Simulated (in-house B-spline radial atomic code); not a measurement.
# Ir¹⁴⁺: excited configurations in jj coupling

Aim: the energies of several excited configurations of Ir¹⁴⁺ above a reference configuration, each from its own self-consistent run.

Program: in-house B-spline radial atomic code version 1. Level of theory: Dirac-Hartree-Fock, average of configuration, Fermi nucleus, basis-set limit. These are calculated values, not measurements, unless marked.

## Step 1: The system

| Quantity | Value |
| --- | --- |
| element | iridium (Z = 77) |
| charge | +14 |
| electrons | 63 |
| configuration | 1s2 2s2 2p6 3s2 3p6 3d10 4s2 4p6 4d10 4f14 5s2 5p-1 |
| Hamiltonian | Dirac-Coulomb |
| nucleus | Fermi, rms radius 5.403 fm |

In configurations, a minus sign after the shell means j = l − 1/2 and a plus sign j = l + 1/2; the count of electrons follows.

The run's settings:

```ini
Z = 77
electrons = 63.0
configuration = 1s2 2s2 2p6 3s2 3p6 3d10 4s2 4p6 4d10 4f14 5s2 5p-1
hamiltonian = dirac
method = hf
spin_polarised = False
nucleus = fermi
rms_radius = 5.4032
mass_number = 193
atomic_mass = 192.962923753
speed_of_light = 137.035999084
```

This reference run was done before. Its total energy is -17783.508457 hartree, and its levels are (the highest eight at most):

```
orbital  occupation  energy (eV)  <r> (bohr)
  4p1/2           2      -880.45      0.4269
  4p3/2           4      -792.81      0.4584
  4d3/2           4      -607.46      0.4683
  4d5/2           6      -590.80      0.4787
  5s1/2           2      -354.30      0.9100
  4f5/2           6      -351.95      0.5057
  4f7/2           8      -348.44      0.5112
  5p1/2           1      -319.06      0.9547
```

## Step 2: Run with 1s2 2s2 2p6 3s2 3p6 3d10 4s2 4p6 4d-3 4d+6 4f14 5s2 5p+1 9p-1

The settings differ from step 1 so:

```diff
@@ -2,3 +2,3 @@
 electrons = 63.0
-configuration = 1s2 2s2 2p6 3s2 3p6 3d10 4s2 4p6 4d10 4f14 5s2 5p-1
+configuration = 1s2 2s2 2p6 3s2 3p6 3d10 4s2 4p6 4d-3 4d+6 4f14 5s2 5p+1 9p-1
 hamiltonian = dirac
```

Main fields of the result record, rounded:

```text
{
  "status": "converged",
  "iterations": 10,
  "energy [hartree]": {"total": -17762.8398024, "kinetic": 20232.6362122, "nuclear": -43861.8667676, "coulomb": 6194.49535476, "exact_exchange": -328.104601782},
  "breit [hartree]": {"gaunt": 22.04307, "retardation": -2.333479, "frequency_dependence": -0.4080863},
  "qed [hartree]": {"self_energy": 16.34441, "uehling": -3.211576, "wichmann_kroll": 0.1352502},
  "recoil [hartree]": 0.0309015,
  "total_with_corrections [hartree]": -17730.2393117,
  "orbitals [hartree, bohr; first row names the columns]": [
    ["name", "occ", "eps", "<r>"],
    ["1s1/2", 2.0, -2827.4007, 0.017439],
    ["2s1/2", 2.0, -509.56215, 0.072903],
    ["2p1/2", 2.0, -487.61429, 0.060232],
    ["2p3/2", 4.0, -427.70415, 0.068498],
    ["3s1/2", 2.0, -130.32291, 0.18938],
    ["3p1/2", 2.0, -120.53644, 0.17986],
    ["3p3/2", 4.0, -107.22092, 0.19496],
    ["3d3/2", 4.0, -91.118599, 0.17061],
    ["3d5/2", 6.0, -88.316549, 0.17502],
    ["4s1/2", 2.0, -37.792363, 0.42132],
    ["4p1/2", 2.0, -33.476462, 0.42549],
    ["4p3/2", 4.0, -30.409543, 0.45608],
    ["4d3/2", 3.0, -23.572749, 0.46432],
    ["4d5/2", 6.0, -22.985435, 0.47491],
    ["4f5/2", 6.0, -14.08393, 0.49537],
    ["4f7/2", 8.0, -14.060784, 0.50041],
    ["5s1/2", 2.0, -13.868851, 0.89453],
    ["5p3/2", 1.0, -11.802091, 0.99006],
    ["9p1/2", 1.0, -2.1657774, 5.1521]
  ],
  "sum_r [bohr^k]": {"-1": 569.6728, "1": 26.49305, "2": 41.33387},
  "energy_minus_base [hartree]": 20.6686544,
  "energy_minus_base_with_corrections [hartree]": 20.6412506
}
```

Wall time 2.1 s (1 thread, shared host).

energy_minus_base is the energy less that of the reference run.

## Step 3: 1s2 2s2 2p6 3s2 3p6 3d10 4s2 4p6 4d10 4f-6 4f+7 5s2 5p+1 7g-1

The settings differ from step 2 so:

```diff
@@ -2,3 +2,3 @@
 electrons = 63.0
-configuration = 1s2 2s2 2p6 3s2 3p6 3d10 4s2 4p6 4d-3 4d+6 4f14 5s2 5p+1 9p-1
+configuration = 1s2 2s2 2p6 3s2 3p6 3d10 4s2 4p6 4d10 4f-6 4f+7 5s2 5p+1 7g-1
 hamiltonian = dirac
```

Results of the run:

```text
{
  "status": "converged",
  "iterations": 10,
  "energy [hartree]": {"total": -17772.5272801, "kinetic": 20243.5022156, "nuclear": -43892.2397205, "coulomb": 6205.30261768, "exact_exchange": -329.092392866},
  "breit [hartree]": {"gaunt": 22.07401, "retardation": -2.337128, "frequency_dependence": -0.4078447},
  "qed [hartree]": {"self_energy": 16.34271, "uehling": -3.211369, "wichmann_kroll": 0.1352414},
  "recoil [hartree]": 0.03089582,
  "total_with_corrections [hartree]": -17739.9007606,
  "orbitals [hartree, bohr; first row names the columns]": [
    ["name", "occ", "eps", "<r>"],
    ["1s1/2", 2.0, -2826.9978, 0.017439],
    ["2s1/2", 2.0, -509.22385, 0.072912],
    ["2p1/2", 2.0, -487.28017, 0.060242],
    ["2p3/2", 4.0, -427.34785, 0.068508],
    ["3s1/2", 2.0, -130.16136, 0.18944],
    ["3p1/2", 2.0, -120.38101, 0.17995],
    ["3p3/2", 4.0, -107.04832, 0.19501],
    ["3d3/2", 4.0, -90.986331, 0.17049],
    ["3d5/2", 6.0, -88.103284, 0.17507],
    ["4s1/2", 2.0, -37.712977, 0.42141],
    ["4p1/2", 2.0, -33.530816, 0.42557],
    ["4p3/2", 4.0, -30.289006, 0.45622],
    ["4d3/2", 4.0, -23.483318, 0.46469],
    ["4d5/2", 6.0, -22.805177, 0.47537],
    ["4f5/2", 6.0, -14.080905, 0.49498],
    ["4f7/2", 7.0, -13.933422, 0.5011],
    ["5s1/2", 2.0, -13.782167, 0.89548],
    ["5p3/2", 1.0, -11.71576, 0.99161],
    ["7g7/2", 1.0, -2.3716093, 4.0346]
  ],
  "sum_r [bohr^k]": {"-1": 570.0673, "1": 25.351, "2": 30.31358},
  "energy_minus_base [hartree]": 10.9811768,
  "energy_minus_base_with_corrections [hartree]": 10.9798018
}
```

Wall time 2.2 s (1 thread, shared host).

## Step 4: 1s2 2s2 2p6 3s2 3p6 3d10 4s2 4p6 4d10 4f14 5s2 7d-1

The settings differ from step 3 so:

```diff
@@ -2,3 +2,3 @@
 electrons = 63.0
-configuration = 1s2 2s2 2p6 3s2 3p6 3d10 4s2 4p6 4d10 4f-6 4f+7 5s2 5p+1 7g-1
+configuration = 1s2 2s2 2p6 3s2 3p6 3d10 4s2 4p6 4d10 4f14 5s2 7d-1
 hamiltonian = dirac
```

Results of the run:

```text
{
  "status": "converged",
  "iterations": 10,
  "energy [hartree]": {"total": -17775.3143084, "kinetic": 20245.2484907, "nuclear": -43930.9145221, "coulomb": 6241.75667867, "exact_exchange": -331.404955663},
  "breit [hartree]": {"gaunt": 22.05867, "retardation": -2.33446, "frequency_dependence": -0.4067901},
  "qed [hartree]": {"self_energy": 16.33985, "uehling": -3.211165, "wichmann_kroll": 0.1352323},
  "recoil [hartree]": 0.03087613,
  "total_with_corrections [hartree]": -17742.702095,
  "orbitals [hartree, bohr; first row names the columns]": [
    ["name", "occ", "eps", "<r>"],
    ["1s1/2", 2.0, -2826.4763, 0.017439],
    ["2s1/2", 2.0, -508.63269, 0.072908],
    ["2p1/2", 2.0, -486.70648, 0.060238],
    ["2p3/2", 4.0, -426.75769, 0.068504],
    ["3s1/2", 2.0, -129.50181, 0.18944],
    ["3p1/2", 2.0, -119.7188, 0.17993],
    ["3p3/2", 4.0, -106.39454, 0.19504],
    ["3d3/2", 4.0, -90.324472, 0.17046],
    ["3d5/2", 6.0, -87.469451, 0.17511],
    ["4s1/2", 2.0, -37.146907, 0.42258],
    ["4p1/2", 2.0, -32.960534, 0.4269],
    ["4p3/2", 4.0, -29.762108, 0.45804],
    ["4d3/2", 4.0, -22.944157, 0.46734],
    ["4d5/2", 6.0, -22.337152, 0.47803],
    ["4f5/2", 6.0, -13.548443, 0.50271],
    ["4f7/2", 8.0, -13.424481, 0.50871],
    ["5s1/2", 2.0, -13.451614, 0.90277],
    ["7d3/2", 1.0, -3.5143992, 3.0383]
  ],
  "sum_r [bohr^k]": {"-1": 570.5696, "1": 24.0251, "2": 21.48594},
  "energy_minus_base [hartree]": 8.1941485,
  "energy_minus_base_with_corrections [hartree]": 8.17846741
}
```

It took 1.8 s on 1 thread, shared host.

## Step 5: 1s2 2s2 2p6 3s2 3p6 3d10 4s2 4p6 4d10 4f-6 4f+7 5s2 5p-1 7d-1

The settings differ from step 4 so:

```diff
@@ -2,3 +2,3 @@
 electrons = 63.0
-configuration = 1s2 2s2 2p6 3s2 3p6 3d10 4s2 4p6 4d10 4f14 5s2 7d-1
+configuration = 1s2 2s2 2p6 3s2 3p6 3d10 4s2 4p6 4d10 4f-6 4f+7 5s2 5p-1 7d-1
 hamiltonian = dirac
```

Results of the run:

```text
{
  "status": "converged",
  "iterations": 10,
  "energy [hartree]": {"total": -17774.4148683, "kinetic": 20247.2517568, "nuclear": -43905.8921351, "coulomb": 6213.37697751, "exact_exchange": -329.151467454},
  "breit [hartree]": {"gaunt": 22.08262, "retardation": -2.337313, "frequency_dependence": -0.4066372},
  "qed [hartree]": {"self_energy": 16.3421, "uehling": -3.211592, "wichmann_kroll": 0.1352521},
  "recoil [hartree]": 0.03088757,
  "total_with_corrections [hartree]": -17741.7795483,
  "orbitals [hartree, bohr; first row names the columns]": [
    ["name", "occ", "eps", "<r>"],
    ["1s1/2", 2.0, -2826.831, 0.017439],
    ["2s1/2", 2.0, -509.07582, 0.072913],
    ["2p1/2", 2.0, -487.14389, 0.060241],
    ["2p3/2", 4.0, -427.19343, 0.06851],
    ["3s1/2", 2.0, -130.02489, 0.18945],
    ["3p1/2", 2.0, -120.25946, 0.17993],
    ["3p3/2", 4.0, -106.90565, 0.19503],
    ["3d3/2", 4.0, -90.853494, 0.1705],
    ["3d5/2", 6.0, -87.963699, 0.17508],
    ["4s1/2", 2.0, -37.58586, 0.42153],
    ["4p1/2", 2.0, -33.434293, 0.42541],
    ["4p3/2", 4.0, -30.151784, 0.4565],
    ["4d3/2", 4.0, -23.370837, 0.46509],
    ["4d5/2", 6.0, -22.676897, 0.47549],
    ["4f5/2", 6.0, -13.964496, 0.4959],
    ["4f7/2", 7.0, -13.808133, 0.50139],
    ["5s1/2", 2.0, -13.691467, 0.89553],
    ["5p1/2", 1.0, -12.372712, 0.93634],
    ["7d3/2", 1.0, -3.5350718, 3.0222]
  ],
  "sum_r [bohr^k]": {"-1": 570.2446, "1": 24.29448, "2": 21.85217},
  "energy_minus_base [hartree]": 9.09358861,
  "energy_minus_base_with_corrections [hartree]": 9.10101408
}
```

Run time: 2 s. Hardware: 1 thread, shared host.

Radial density 4πr²n(r) and radial functions P(r) = rR(r):

```
r (bohr)      4πr²n   4f7/2    5p1/2    7d3/2
 0.00198      25.12  0.0000   0.0194   0.0001
 0.00311      44.57  0.0000   0.0328   0.0002
 0.00489      71.70  0.0000   0.0569   0.0005
 0.00769      99.14  0.0000   0.0991   0.0015
  0.0121      110.6  0.0002   0.1679   0.0045
  0.0190      100.6  0.0011   0.2606   0.0132
  0.0298      104.4  0.0056   0.3351   0.0358
  0.0468      138.4  0.0249   0.2731   0.0852
  0.0736      125.1  0.0974  -0.0562   0.1599
   0.116      118.0  0.3131  -0.4541   0.1899
   0.182      118.1  0.7578  -0.2119   0.0352
   0.285      70.03  1.2890   0.6017  -0.2401
   0.448      77.75  1.4211   0.3256  -0.1555
   0.704      26.58  0.9315  -0.9921   0.3380
    1.11      4.552  0.3019  -1.0485   0.1137
    1.74     0.3973  0.0329  -0.2362  -0.5107
    2.73     0.3145  0.0006  -0.0077   0.5607
    4.29     0.1688  0.0000   0.0000   0.4108
    6.73  0.0001714  0.0000   0.0000   0.0131
    10.6  1.623e-13  0.0000   0.0000   0.0000
```

Clear maxima of the radial density (full grid of the record): 0.012, 0.059, 0.14, 0.36, 3.4 bohr.

X-ray form factor of the spherical density:

```
sinθ/λ (1/Å)  f (electrons)
           0         63.000
         0.1         61.592
         0.2         58.727
         0.3         55.194
         0.4         50.811
         0.6         41.586
         0.8         33.475
           1         27.198
         1.4         19.501
         1.8         15.701
         2.5         11.729
           4          6.190
           6          4.106
```

## Step 6: Configuration 1s2 2s2 2p6 3s2 3p6 3d10 4s2 4p6 4d10 4f14 5s2 5g-1

The settings differ from step 5 so:

```diff
@@ -2,3 +2,3 @@
 electrons = 63.0
-configuration = 1s2 2s2 2p6 3s2 3p6 3d10 4s2 4p6 4d10 4f-6 4f+7 5s2 5p-1 7d-1
+configuration = 1s2 2s2 2p6 3s2 3p6 3d10 4s2 4p6 4d10 4f14 5s2 5g-1
 hamiltonian = dirac
```

Results of the run:

```text
{
  "status": "converged",
  "iterations": 10,
  "energy [hartree]": {"total": -17776.403061, "kinetic": 20246.2809868, "nuclear": -43946.5665595, "coulomb": 6255.27867631, "exact_exchange": -331.396164558},
  "breit [hartree]": {"gaunt": 22.05725, "retardation": -2.334273, "frequency_dependence": -0.4068099},
  "qed [hartree]": {"self_energy": 16.3399, "uehling": -3.211167, "wichmann_kroll": 0.1352325},
  "recoil [hartree]": 0.03087788,
  "total_with_corrections [hartree]": -17743.7920514,
  "orbitals [hartree, bohr; first row names the columns]": [
    ["name", "occ", "eps", "<r>"],
    ["1s1/2", 2.0, -2826.2732, 0.017439],
    ["2s1/2", 2.0, -508.42741, 0.072908],
    ["2p1/2", 2.0, -486.50088, 0.060238],
    ["2p3/2", 4.0, -426.55321, 0.068504],
    ["3s1/2", 2.0, -129.28846, 0.18944],
    ["3p1/2", 2.0, -119.50569, 0.17993],
    ["3p3/2", 4.0, -106.18116, 0.19503],
    ["3d3/2", 4.0, -90.110892, 0.17046],
    ["3d5/2", 6.0, -87.257722, 0.1751],
    ["4s1/2", 2.0, -36.922849, 0.42253],
    ["4p1/2", 2.0, -32.735577, 0.42686],
    ["4p3/2", 4.0, -29.53727, 0.45797],
    ["4d3/2", 4.0, -22.717403, 0.46734],
    ["4d5/2", 6.0, -22.112099, 0.47792],
    ["4f5/2", 6.0, -13.32494, 0.50288],
    ["4f7/2", 8.0, -13.199227, 0.50853],
    ["5s1/2", 2.0, -13.223456, 0.90377],
    ["5g7/2", 1.0, -4.6033122, 1.7356]
  ],
  "sum_r [bohr^k]": {"-1": 570.7728, "1": 22.72273, "2": 14.48744},
  "energy_minus_base [hartree]": 7.10539591,
  "energy_minus_base_with_corrections [hartree]": 7.088511
}
```

Run time: 1.9 s. Hardware: 1 thread, shared host.

## Step 7: Configuration 1s2 2s2 2p6 3s2 3p6 3d10 4s2 4p6 4d10 4f14 5s2 5p+1

The settings differ from step 6 so:

```diff
@@ -2,3 +2,3 @@
 electrons = 63.0
-configuration = 1s2 2s2 2p6 3s2 3p6 3d10 4s2 4p6 4d10 4f14 5s2 5g-1
+configuration = 1s2 2s2 2p6 3s2 3p6 3d10 4s2 4p6 4d10 4f14 5s2 5p+1
 hamiltonian = dirac
```

Results of the run:

```text
{
  "status": "converged",
  "iterations": 10,
  "energy [hartree]": {"total": -17782.8287243, "kinetic": 20252.9565485, "nuclear": -43982.8443038, "coulomb": 6278.86039585, "exact_exchange": -331.801364868},
  "breit [hartree]": {"gaunt": 22.06918, "retardation": -2.336515, "frequency_dependence": -0.4076761},
  "qed [hartree]": {"self_energy": 16.34055, "uehling": -3.211015, "wichmann_kroll": 0.1352268},
  "recoil [hartree]": 0.03088443,
  "total_with_corrections [hartree]": -17750.2080972,
  "orbitals [hartree, bohr; first row names the columns]": [
    ["name", "occ", "eps", "<r>"],
    ["1s1/2", 2.0, -2825.8074, 0.017439],
    ["2s1/2", 2.0, -507.9978, 0.07291],
    ["2p1/2", 2.0, -486.06225, 0.06024],
    ["2p3/2", 4.0, -426.12462, 0.068505],
    ["3s1/2", 2.0, -128.89636, 0.18945],
    ["3p1/2", 2.0, -119.10897, 0.17994],
    ["3p3/2", 4.0, -105.79358, 0.19504],
    ["3d3/2", 4.0, -89.711464, 0.17048],
    ["3d5/2", 6.0, -86.860548, 0.17512],
    ["4s1/2", 2.0, -36.565689, 0.42265],
    ["4p1/2", 2.0, -32.372194, 0.42708],
    ["4p3/2", 4.0, -29.190429, 0.4582],
    ["4d3/2", 4.0, -22.357181, 0.46792],
    ["4d5/2", 6.0, -21.758268, 0.47872],
    ["4f5/2", 6.0, -12.968574, 0.50481],
    ["4f7/2", 8.0, -12.849226, 0.51119],
    ["5s1/2", 2.0, -13.039508, 0.91007],
    ["5p3/2", 1.0, -11.04209, 1.0119]
  ],
  "sum_r [bohr^k]": {"-1": 571.244, "1": 22.05345, "2": 12.39006},
  "energy_minus_base [hartree]": 0.679732571,
  "energy_minus_base_with_corrections [hartree]": 0.672465195
}
```

Wall time 1.7 s (1 thread, shared host).

## Step 8: The excitation energies

| net move | configuration | energy above the reference (eV) | with Breit, QED, recoil (eV) | largest <r> (bohr) |
| --- | --- | --- | --- | --- |
| 5p1/2 → 5p3/2 | 1s2 2s2 2p6 3s2 3p6 3d10 4s2 4p6 4d10 4f14 5s2 5p+1 | 18.496 | 18.299 | 1.01 |
| 5p1/2 → 5g7/2 | 1s2 2s2 2p6 3s2 3p6 3d10 4s2 4p6 4d10 4f14 5s2 5g-1 | 193.35 | 192.89 | 1.74 |
| 5p1/2 → 7d3/2 | 1s2 2s2 2p6 3s2 3p6 3d10 4s2 4p6 4d10 4f14 5s2 7d-1 | 222.97 | 222.55 | 3.04 |
| 4f7/2 → 7d3/2 | 1s2 2s2 2p6 3s2 3p6 3d10 4s2 4p6 4d10 4f-6 4f+7 5s2 5p-1 7d-1 | 247.45 | 247.65 | 3.02 |
| 4f7/2, 5p1/2 → 5p3/2, 7g7/2 | 1s2 2s2 2p6 3s2 3p6 3d10 4s2 4p6 4d10 4f-6 4f+7 5s2 5p+1 7g-1 | 298.81 | 298.78 | 4.03 |
| 4d3/2, 5p1/2 → 5p3/2, 9p1/2 | 1s2 2s2 2p6 3s2 3p6 3d10 4s2 4p6 4d-3 4d+6 4f14 5s2 5p+1 9p-1 | 562.42 | 561.68 | 5.15 |

The energies run from 18.496 eV (5p1/2 → 5p3/2) to 562.42 eV (4d3/2, 5p1/2 → 5p3/2, 9p1/2). Koopmans' estimate of the ionisation threshold is 319.06 eV; 1 configuration exceeds it by over 2 % and could autoionise. These are averages over configurations, without correlation, not spectroscopic levels.
